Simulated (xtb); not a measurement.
# [C2H8BO2]− (SMILES [BH3-]OCOC): GFN1-xTB

What is the vertical ionisation energy of [C2H8BO2]− at GFN1-xTB? 

The calculation is run with xtb 6.7.1.

4 further runs of the same task are left out: 4 set aside as unsound or not needed.

## (1) The structure to begin with

The species is [C2H8BO2]− (13 atoms), meant as a singlet with charge -1. As SMILES, `[BH3-]OCOC`. The coordinates come from a GFN2-xTB relaxation. This is one conformer, not always the lowest.

Bond lengths: B1–O2 1.546 Å, O2–C3 1.329 Å, C3–O4 1.448 Å, O4–C5 1.399 Å, B1–H6 1.221 Å, B1–H7 1.224 Å, B1–H8 1.210 Å, C3–H9 1.121 Å, C3–H10 1.109 Å, C5–H11 1.091 Å, C5–H12 1.093 Å, C5–H13 1.104 Å. Some angles: B1–O2–C3 116.5°, O2–C3–O4 116.3°, C3–O4–C5 111.9°, O2–B1–H6 110.9°, O2–B1–H7 108.7°, O2–B1–H8 105.1°, O2–C3–H9 108.9°, O2–C3–H10 114.5°, O4–C3–H9 105.8°, O4–C3–H10 102.2°.

## (2) Energy and forces at GFN1-xTB

input.xyz

```xyz
13

B     -1.510180     0.864990     0.739800
O     -0.193420     1.052830    -0.048710
C      0.883920     0.453240     0.446710
O      1.014620    -0.962690     0.172120
C      0.700510    -1.266740    -1.156980
H     -1.872950    -0.300500     0.710150
H     -1.327850     1.218970     1.897750
H     -2.314700     1.578970     0.184950
H      1.799170     0.933630     0.012100
H      0.959680     0.485730     1.552160
H      0.600310    -2.351190    -1.227810
H     -0.236920    -0.781160    -1.441560
H      1.497800    -0.926070    -1.840690
```

Command:

```
$ xtb input.xyz -c -1 --grad --gfn 1 > run.log
```

The log of the run:

```text
* xtb version 6.7.1
[...]
          :  # basis functions                  36          :
[...]
          :  # electrons                        32          :
[...]
          :  Hamiltonian                  GFN1-xTB          :
[...]
          :  net charge                         -1          :
          :  unpaired electrons                  0          :
[...]
   *** convergence criteria satisfied after 10 iterations ***
[...]
         ::                     SUMMARY                     ::
         :::::::::::::::::::::::::::::::::::::::::::::::::::::
         :: total energy             -19.550814657330 Eh    ::
         :: gradient norm              0.026645689281 Eh/a0 ::
         :: HOMO-LUMO gap              5.420130299707 eV    ::
         ::.................................................::
         :: SCC energy               -19.685446870186 Eh    ::
         :: -> electrostatic           0.207818399548 Eh    ::
         :: repulsion energy           0.138196989762 Eh    ::
         :: dispersion energy         -0.003564776907 Eh    ::
         :: halogen bond corr.         0.000000000000 Eh    ::
         :: add. restraining           0.000000000000 Eh    ::
         :: total charge              -1.000000000000 e     ::
         :::::::::::::::::::::::::::::::::::::::::::::::::::::
[...]
        16        2.0000           -0.1772557              -4.8234 (HOMO)
        17                          0.0219304               0.5968 (LUMO)
[...]
     #   Z sym  total        # sym  WBO       # sym  WBO       # sym  WBO
 ---------------------------------------------------------------------------
     1   5      3.580 --     8      0.948     6      0.941     7      0.931
                             2      0.729
     2   8      1.982 --     3      1.083     1      0.729
     3   6      3.893 --     2      1.083     9      0.961    10      0.955
                             4      0.862
     4   8      1.979 --     5      0.978     3      0.862
     5   6      3.938 --    11      0.987    13      0.980     4      0.978
                            12      0.974
     6   1      0.974 --     1      0.941
     7   1      0.969 --     1      0.931
     8   1      0.982 --     1      0.948
     9   1      1.031 --     3      0.961
    10   1      1.038 --     3      0.955
[...]
          | TOTAL ENERGY              -19.550814657330 Eh   |
          | GRADIENT NORM               0.026645689281 Eh/α |
          | HOMO-LUMO GAP               5.420130299707 eV   |
           -------------------------------------------------
[...]
```

Standard error:

```text
normal termination of xtb
```

It took 0.025 s on 1 thread of Arm Neoverse V1, shared host.

## (3) Doublet neutral C2H8BO2, same level

in.coord

```
$coord angs
    -1.5101800     0.8649900     0.7398000  B
    -0.1934200     1.0528300    -0.0487100  O
     0.8839200     0.4532400     0.4467100  C
     1.0146200    -0.9626900     0.1721200  O
     0.7005100    -1.2667400    -1.1569800  C
    -1.8729500    -0.3005000     0.7101500  H
    -1.3278500     1.2189700     1.8977500  H
    -2.3147000     1.5789700     0.1849500  H
     1.7991700     0.9336300     0.0121000  H
     0.9596800     0.4857300     1.5521600  H
     0.6003100    -2.3511900    -1.2278100  H
    -0.2369200    -0.7811600    -1.4415600  H
     1.4978000    -0.9260700    -1.8406900  H
$end
```

Command:

```
$ xtb in.coord --grad --gfn 1 --json -u 1 > run.log 2> xtb.err
```

The log of the run:

```text
* xtb version 6.7.1
[...]
          :  # basis functions                  36          :
[...]
          :  # electrons                        31          :
[...]
          :  Hamiltonian                  GFN1-xTB          :
[...]
          :  net charge                          0          :
          :  unpaired electrons                  1          :
[...]
   *** convergence criteria satisfied after 17 iterations ***
[...]
         ::                     SUMMARY                     ::
         :::::::::::::::::::::::::::::::::::::::::::::::::::::
         :: total energy             -19.239322154438 Eh    ::
         :: gradient norm              0.095099790255 Eh/a0 ::
         :: HOMO-LUMO gap              8.306074507475 eV    ::
         ::.................................................::
         :: SCC energy               -19.373954367294 Eh    ::
         :: -> electrostatic           0.074950295643 Eh    ::
         :: repulsion energy           0.138196989762 Eh    ::
         :: dispersion energy         -0.003564776907 Eh    ::
         :: halogen bond corr.         0.000000000000 Eh    ::
         :: add. restraining           0.000000000000 Eh    ::
         :: total charge               0.000000000098 e     ::
         :::::::::::::::::::::::::::::::::::::::::::::::::::::
[...]
        16        1.1515           -0.4386532             -11.9364 (HOMO)
        17                         -0.1334106              -3.6303 (LUMO)
[...]
     #   Z sym  total        # sym  WBO       # sym  WBO       # sym  WBO
 ---------------------------------------------------------------------------
     1   5      3.315 --     2      0.888     8      0.878     7      0.762
                             6      0.721
     2   8      2.117 --     3      1.030     1      0.888
     3   6      3.863 --     2      1.030    10      0.958     9      0.939
                             4      0.896
     4   8      2.019 --     5      0.959     3      0.896
     5   6      3.911 --    11      0.978    12      0.975    13      0.971
                             4      0.959
     6   1      0.871 --     1      0.721
     7   1      0.904 --     1      0.762
     8   1      0.909 --     1      0.878
     9   1      1.012 --     3      0.939
    10   1      1.022 --     3      0.958
[...]
          | TOTAL ENERGY              -19.239322154438 Eh   |
          | GRADIENT NORM               0.095099790255 Eh/α |
          | HOMO-LUMO GAP               8.306074507475 eV   |
           -------------------------------------------------
[...]
```

Standard error:

```text
normal termination of xtb
```

It took 0.026 s on 1 thread of Arm Neoverse V1, shared host.

## (4) Summary of results

At GFN1-xTB:

```
                                            quantity         value
                    singlet [C2H8BO2]−: total energy  -19.55081 Eh
                     singlet [C2H8BO2]−: HOMO energy      -4.82 eV
                     singlet [C2H8BO2]−: LUMO energy       0.60 eV
                   singlet [C2H8BO2]−: HOMO–LUMO gap       5.42 eV
               singlet [C2H8BO2]−: dispersion energy  -9.36 kJ/mol
        singlet [C2H8BO2]−: largest force on an atom    0.980 eV/Å
               doublet neutral C2H8BO2: total energy  -19.23932 Eh
              doublet neutral C2H8BO2: dipole moment        0.49 D
doublet neutral C2H8BO2: HOMO energy (partly filled)     -11.94 eV
                doublet neutral C2H8BO2: LUMO energy      -3.63 eV
          doublet neutral C2H8BO2: dispersion energy  -9.36 kJ/mol
   doublet neutral C2H8BO2: largest force on an atom    3.051 eV/Å
 vertical detachment energy (to the doublet neutral)      8.476 eV
```

What this shows: The vertical ionisation energy comes to 8.48 eV (818 kJ/mol). The largest force (singlet [C2H8BO2]−) is 0.98 eV/Å: the shape isn't a stationary point for this species at this level. xTB total energies overstate such differences by several eV unless an empirical shift is taken off; none is applied here.
